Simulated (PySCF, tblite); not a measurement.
# C5H9AlO: geometry, infrared bands and NMR shifts

Wanted: the infrared bands and NMR shifts of C5H9AlO (`C#[C][AlH][O]C(C)C`), by calculation.

Computed with tblite 0.8.0 and PySCF 2.14.0, with density-fitted response routines of our own, on a single molecule in the gas phase. Atoms count from 0, in the outputs and in this text.

### Step 1. Starting geometry

16 atoms, charge 0, multiplicity 1; geometry from: force field or distance geometry start.

Bonds of the start (Å): C0–C1 1.21, C1–Al2 1.94, Al2–O3 1.88, O3–C4 1.41, C4–C5 1.54, C4–C6 1.52, C0–H7 1.05, Al2–H8 1.59, C4–H9 1.12, C5–H10 1.11, C5–H11 1.11, C5–H12 1.11, C6–H13 1.11, C6–H14 1.11, C6–H15 1.11.

### Step 2. Geometry optimisation with GFN2-xTB

Job settings and geometry (Å):

```
{"job": {"kind": "relax", "xc": "GFN2-xTB", "basis": "xTB"}, "charge": 0, "multiplicity": 1}
C      3.729400     0.519500    -1.443600
C      2.977200     0.216400    -0.552300
Al     1.798000    -0.290300     0.906600
O      0.159700     0.601800     1.097400
C     -0.878700    -0.004900     0.365700
C     -0.941200     0.610200    -1.048300
C     -2.197500     0.241300     1.085200
H      4.375400     0.799800    -2.229000
H      2.179100    -1.491100     1.883000
H     -0.763800    -1.110200     0.273400
H     -0.001600     0.391500    -1.600200
H     -1.787100     0.176100    -1.618800
H     -1.069200     1.714100    -0.972300
H     -3.035500    -0.229000     0.530400
H     -2.157200    -0.206400     2.104100
H     -2.394700     1.328500     1.207300
```

Run with:

```console
$ OMP_NUM_THREADS=1 python probes_run.py task.json out
```

The driver reads the jobs from task.json and runs them one after another.

Log:

```text
step      E/eV     max force
  0    -554.78262    3.143
  1    -555.01745    2.287
  2    -554.91374    5.687
  3    -555.20460    1.343
  4    -555.23344    0.700
  5    -555.27984    0.724
  6    -555.29637    0.729
  7    -555.31419    0.466
  8    -555.32488    0.369
  9    -555.34052    0.507
 10    -555.36067    0.472
 11    -555.39070    0.614
 12    -555.42721    0.714
 13    -555.46882    0.607
 14    -555.50645    0.619
 15    -555.53911    0.633
 16    -555.57695    0.574
 17    -555.60903    0.589
 18    -555.62796    0.410
 19    -555.64022    0.436
 20    -555.65311    0.319
 21    -555.66935    0.230
 22    -555.67750    0.248
 23    -555.69031    0.240
 24    -555.70133    0.229
 25    -555.71255    0.215
 26    -555.72125    0.212
 27    -555.72742    0.236
 28    -555.73252    0.195
 29    -555.73876    0.165
 30    -555.74542    0.178
 31    -555.75138    0.199
 32    -555.75622    0.196
 33    -555.76070    0.169
 34    -555.76554    0.147
 35    -555.77005    0.135
 36    -555.77350    0.152
 37    -555.77644    0.170
 38    -555.77960    0.146
 39    -555.78346    0.152
 40    -555.79015    0.268
 41    -555.79644    0.304
 42    -555.80381    0.251
 43    -555.80992    0.159
 44    -555.81359    0.123
 45    -555.81533    0.229
 46    -555.81660    0.097
 47    -555.81800    0.076
 48    -555.81944    0.055
 49    -555.81990    0.048
 50    -555.82068    0.052
 51    -555.82124    0.066
 52    -555.82199    0.066
 53    -555.82282    0.071
 54    -555.82365    0.092
 55    -555.82441    0.107
 56    -555.82537    0.105
 57    -555.82674    0.098
 58    -555.82836    0.102
 59    -555.82977    0.094
 60    -555.83074    0.072
 61    -555.83137    0.067
 62    -555.83206    0.072
 63    -555.83285    0.070
 64    -555.83344    0.054
 65    -555.83371    0.030
 66    -555.83383    0.030
 67    -555.83393    0.027
 68    -555.83406    0.035
 69    -555.83421    0.032
 70    -555.83439    0.042
 71    -555.83466    0.048
 72    -555.83502    0.043
 73    -555.83542    0.054
 74    -555.83583    0.064
 75    -555.83633    0.073
 76    -555.83697    0.070
 77    -555.83767    0.063
 78    -555.83820    0.120
 79    -555.83859    0.064
 80    -555.83885    0.070
 81    -555.83919    0.039
 82    -555.83943    0.031
 83    -555.83960    0.039
 84    -555.83971    0.033
 85    -555.83988    0.068
 86    -555.84014    0.043
 87    -555.84055    0.060
 88    -555.84098    0.053
 89    -555.84131    0.048
 90    -555.84154    0.050
 91    -555.84181    0.052
 92    -555.84206    0.039
 93    -555.84226    0.031
 94    -555.84240    0.020
 95    -555.84248    0.026
 96    -555.84254    0.025
 97    -555.84262    0.023
 98    -555.84270    0.029
 99    -555.84280    0.027
100    -555.84290    0.030
101    -555.84303    0.026
102    -555.84317    0.025
103    -555.84334    0.029
104    -555.84348    0.036
105    -555.84359    0.041
106    -555.84367    0.023
107    -555.84375    0.019
108    -555.84383    0.030
109    -555.84390    0.016
110    -555.84393    0.018
111    -555.84395    0.011
112    -555.84397    0.011
113    -555.84400    0.012
114    -555.84403    0.011
115    -555.84405    0.012
116    -555.84407    0.011
117    -555.84409    0.009
```

The steps of the relaxation: (not every step is listed) (the energy doesn't fall at every step)

| step | energy from step 0 (eV) | largest force (eV/Å) |
| --- | --- | --- |
| 0 | 0.0000 | 3.1430 |
| 1 | -0.2348 | 2.2866 |
| 2 | -0.1311 | 5.6867 |
| 3 | -0.4220 | 1.3428 |
| 4 | -0.4508 | 0.6999 |
| 5 | -0.4972 | 0.7241 |
| 6 | -0.5138 | 0.7293 |
| 7 | -0.5316 | 0.4660 |
| 8 | -0.5423 | 0.3685 |
| 18 | -0.8453 | 0.4101 |
| 28 | -0.9499 | 0.1945 |
| 38 | -0.9970 | 0.1456 |
| 48 | -1.0368 | 0.0551 |
| 58 | -1.0457 | 0.1016 |
| 68 | -1.0514 | 0.0351 |
| 78 | -1.0556 | 0.1198 |
| 88 | -1.0584 | 0.0530 |
| 98 | -1.0601 | 0.0291 |
| 108 | -1.0612 | 0.0297 |
| 112 | -1.0614 | 0.0107 |
| 113 | -1.0614 | 0.0116 |
| 114 | -1.0614 | 0.0112 |
| 115 | -1.0614 | 0.0117 |
| 116 | -1.0615 | 0.0106 |
| 117 | -1.0615 | 0.0088 |

Distances of close pairs at the start and the end, largest changes first:

| bond | before (Å) | after (Å) | change (Å) |
| --- | --- | --- | --- |
| Al2–O3 | 1.875 | 1.642 | -0.234 |
| Al2–H8 | 1.594 | 1.524 | -0.070 |
| C6–H14 | 1.114 | 1.088 | -0.026 |
| C5–H12 | 1.114 | 1.088 | -0.026 |
| C5–H10 | 1.111 | 1.087 | -0.024 |
| C6–H15 | 1.112 | 1.088 | -0.023 |
| C6–H13 | 1.110 | 1.087 | -0.023 |
| C5–H11 | 1.109 | 1.087 | -0.022 |

The final coordinates are the input of the step that follows.

### Step 3. Infrared spectrum with GFN2-xTB

Job settings and geometry (Å):

```
{"job": {"kind": "ir", "xc": "GFN2-xTB", "basis": "xTB"}, "charge": 0, "multiplicity": 1}
C      4.106536     0.625952    -1.164752
C      3.225568     0.303454    -0.399483
Al     1.810783    -0.209294     0.836644
O      0.226663    -0.316783     0.419473
C     -1.124673    -0.300981     0.057071
C     -1.313340     0.531472    -1.208893
C     -1.960654     0.252641     1.208492
H      4.878068     0.906319    -1.828323
H      2.113549    -0.562754     2.287727
H     -1.431849    -1.337917    -0.145358
H     -0.700364     0.128104    -2.011252
H     -2.356300     0.521769    -1.514130
H     -1.004525     1.557525    -1.020487
H     -3.016501     0.233440     0.951691
H     -1.799825    -0.343546     2.103734
H     -1.660733     1.277851     1.416435
```

Log:

```text
mode    cm-1     km/mol
  1      -2.5      0.30
  2      54.6      0.16
  3     119.3      1.30
  4     135.0      0.40
  5     155.7      1.41
  6     190.6      0.01
  7     223.7     13.54
  8     239.0      4.41
  9     333.4      1.34
 10     440.0      7.08
 11     461.1     24.45
 12     486.9     80.27
 13     539.6     30.53
 14     610.8     65.09
 15     679.0     21.80
 16     685.2     31.23
 17     727.0    218.64
 18     914.6      7.58
 19     941.8      1.64
 20     969.4      0.11
 21    1069.2     30.10
 22    1144.0     10.25
 23    1168.6     13.60
 24    1228.4    322.94
 25    1314.0      9.15
 26    1315.9      9.44
 27    1392.6      8.64
 28    1405.1      5.26
 29    1472.6      1.01
 30    1481.7      4.05
 31    1485.0      0.60
 32    1496.6      3.70
 33    1881.0    264.92
 34    2132.7     36.72
 35    2865.4     67.63
 36    3027.9      4.30
 37    3034.1     53.32
 38    3038.5     18.88
 39    3039.6      2.69
 40    3040.9     22.46
 41    3045.7     76.10
 42    3314.9      7.85
```

Hardware: 1 thread of Arm Neoverse N1, shared host.

Which atoms move in the most intense modes:

| cm⁻¹ | km/mol | atoms |
| --- | --- | --- |
| 487 | 80.3 | H8 45 %, Al2 21 %, O3 12 % |
| 611 | 65.1 | H8 63 %, C4 15 % |
| 727 | 218.6 | Al2 34 %, H8 26 %, C4 12 % |
| 1228 | 322.9 | O3 46 %, C4 38 % |
| 1881 | 264.9 | H8 96 % |
| 2865 | 67.6 | H9 93 % |
| 3034 | 53.3 | H12 65 %, H15 26 % |
| 3046 | 76.1 | H11 44 %, H13 36 % |

### Step 4. Shielding tensors: PBE0/pcSseg-1

Same as in step 3 but for these lines:

```diff
@@ -1,2 +1,2 @@
-{"job": {"kind": "ir", "xc": "GFN2-xTB", "basis": "xTB"}, "charge": 0, "multiplicity": 1}
+{"job": {"kind": "nmr", "xc": "PBE0", "basis": "pcSseg-1"}, "charge": 0, "multiplicity": 1}
 C      4.106536     0.625952    -1.164752
```

Method: GIAO PBE0/pcSseg-1 NMR shielding, non-relativistic, gas phase.

Log:

```text
coarse grid: 13720 points
cycle   1  E = -512.9079558914  dE =  6.095e-01  |g| = 8.420e-01  |ddm| = 3.553e+00
cycle   2  E = -512.6514308489  dE =  2.565e-01  |g| = 1.408e+00  |ddm| = 1.703e+00
cycle   3  E = -513.0435293722  dE = -3.921e-01  |g| = 2.103e-01  |ddm| = 1.176e+00
cycle   4  E = -513.0529814975  dE = -9.452e-03  |g| = 4.707e-02  |ddm| = 1.892e-01
cycle   5  E = -513.0533748682  dE = -3.934e-04  |g| = 2.706e-02  |ddm| = 5.367e-02
cycle   6  E = -513.0535488835  dE = -1.740e-04  |g| = 7.761e-03  |ddm| = 2.086e-02
cycle   7  E = -513.0535638337  dE = -1.495e-05  |g| = 1.025e-03  |ddm| = 5.634e-03
cycle   8  E = -513.0535640670  dE = -2.333e-07  |g| = 3.467e-04  |ddm| = 1.108e-03
final grid: 127488 points
cycle   9  E = -513.1076812929  dE = -2.652e-05  |g| = 1.091e-02  |ddm| = 2.727e-02
cycle  10  E = -513.1076561458  dE =  2.515e-05  |g| = 1.615e-02  |ddm| = 1.697e-02
cycle  11  E = -513.1077045568  dE = -4.841e-05  |g| = 1.713e-03  |ddm| = 1.032e-02
cycle  12  E = -513.1077051933  dE = -6.366e-07  |g| = 2.144e-04  |ddm| = 1.470e-03
cycle  13  E = -513.1077052006  dE = -7.260e-09  |g| = 1.153e-04  |ddm| = 2.493e-04
cycle  14  E = -513.1077052030  dE = -2.399e-09  |g| = 6.046e-05  |ddm| = 1.080e-04
cycle  15  E = -513.1077052039  dE = -9.433e-10  |g| = 1.057e-05  |ddm| = 4.506e-05
converged SCF energy = -513.1077052039

GIAO shielding tensors (ppm)
atom      isotropic    diamagn.    paramagn.     s11        s22        s33       span
  0 C       86.292     260.340    -174.047     -8.778      0.288    267.367    276.145
  1 C       90.214     255.170    -164.956    -10.184     -3.736    284.561    294.745
  2 Al     443.932     797.900    -353.968    416.856    421.508    493.431     76.575
  3 O      219.361     402.386    -183.024    157.501    226.531    274.052    116.551
  4 C      114.938     238.510    -123.572     88.275    100.256    156.284     68.009
  5 C      157.170     249.225     -92.054    138.248    147.985    185.278     47.031
  6 C      157.113     248.345     -91.232    137.897    147.803    185.641     47.744
  7 H       30.181      32.722      -2.540     24.763     24.867     40.914     16.151
  8 H       27.796      29.326      -1.530     23.346     26.206     33.836     10.491
  9 H       27.139      29.881      -2.742     23.763     26.271     31.382      7.619
 10 H       29.991      31.182      -1.191     26.447     28.161     35.366      8.919
 11 H       30.641      29.897       0.744     26.482     28.410     37.031     10.549
 12 H       30.605      31.448      -0.843     28.678     28.929     34.208      5.530
 13 H       30.639      28.966       1.673     26.528     28.348     37.043     10.515
 14 H       30.006      29.610       0.395     26.368     27.984     35.666      9.298
 15 H       30.665      30.491       0.175     28.266     29.304     34.425      6.159
```

Wall time 43 s (1 thread of Arm Neoverse N1, shared host); peak memory 0.76 GiB.

Shifts follow as δ = σ(reference) − σ, with reference shieldings (ppm) from runs at the same level and on the same kind of geometry: 1H TMS 31.72, 13C TMS 186.9, 17O H2O 336.1, 27Al AlH4- 490.0. The references are single molecules in the gas phase, so shifts against H2O, NH3, PH3, H3PO4 or CFCl3 are not on the usual liquid scales and can be off by tens of ppm. Shifts against hydride references such as AlH4− lie on their own scale. Atoms listed in one row are averaged.

| atoms | environment | σ (ppm) | δ (ppm) |
| --- | --- | --- | --- |
| C0 | terminal alkyne carbon | 86.3 | 100.6 |
| C1 | alkyne carbon | 90.2 | 96.7 |
| C4 | sp3 CH bonded to O | 114.9 | 72.0 |
| C5, C6 | methyl carbon | 157.1 | 29.8 |
| H9 | hydrogen on an sp3 CH bonded to O | 27.14 | 4.58 |
| H8 | hydrogen on an aluminium bonded to C, O | 27.80 | 3.92 |
| H7 | hydrogen on a terminal alkyne carbon | 30.18 | 1.54 |
| H10, H11, H12, H13, H14, H15 | hydrogen on a methyl carbon | 30.42 | 1.29 |
| Al2 | aluminium bonded to C, O, H | 443.9 | 46.0 |
| O3 | oxygen bonded to C, Al | 219.4 | 116.7 |

The run also stored atomic charges by several schemes (e):

| atoms | Mulliken | IAO | Hirshfeld | ESP fit |
| --- | --- | --- | --- | --- |
| C0 | -0.12 | -0.19 | -0.09 | -0.22 |
| C1 | -0.25 | -0.39 | -0.23 | -0.49 |
| Al2 | 0.95 | 1.01 | 0.59 | 1.17 |
| O3 | -0.75 | -0.66 | -0.29 | -0.72 |
| C4 | 0.06 | 0.13 | 0.06 | 0.68 |
| C5, C6 | -0.25 | -0.43 | -0.13 | -0.56 |

Mayer bond orders: C0–C1 2.47, C1–Al2 0.90, Al2–O3 0.96, O3–C4 0.83, C4–C5 1.04, C4–C6 1.03.

### Step 5. Summary of results

| quantity | value |
| --- | --- |
| strongest single infrared mode (GFN2-xTB) | 1228 cm⁻¹, 323 km/mol |
| zero-point energy (GFN2-xTB) | 76.2 kcal/mol |
| 13C shifts against TMS (PBE0/pcSseg-1, means over atoms taken as alike) | 100.6, 96.7, 72.0, 29.8 ppm |
| 1H shifts against TMS (PBE0/pcSseg-1, means over atoms taken as alike) | 4.58, 3.92, 1.54, 1.29 ppm |
| 27Al shifts against AlH4- (PBE0/pcSseg-1) | 46.0 ppm |
| 17O shifts against H2O (PBE0/pcSseg-1) | 116.7 ppm |

The optimisation took 117 steps and gained 1.061 eV; among the close pairs (by a distance rule), Al2–O3 changed most, from 1.875 to 1.642 Å. The lowest mode is slightly imaginary (2i cm⁻¹), a soft motion within the noise of the Hessian, so the minimum is not strictly shown. The strongest single mode, at 1228 cm⁻¹, moves mainly O3 and C4. GFN2-xTB is a fitted tight-binding method: band positions and strengths are rough. Its intensities can rank the bands wrongly. The most deshielded hydrogen is H9 (hydrogen on an sp3 CH bonded to O), at 4.58 ppm: its carbon carries O, an electronegative neighbour. At PBE0/pcSseg-1: Shielding is most anisotropic at C1 (span 295 ppm, paramagnetic term -165 ppm).
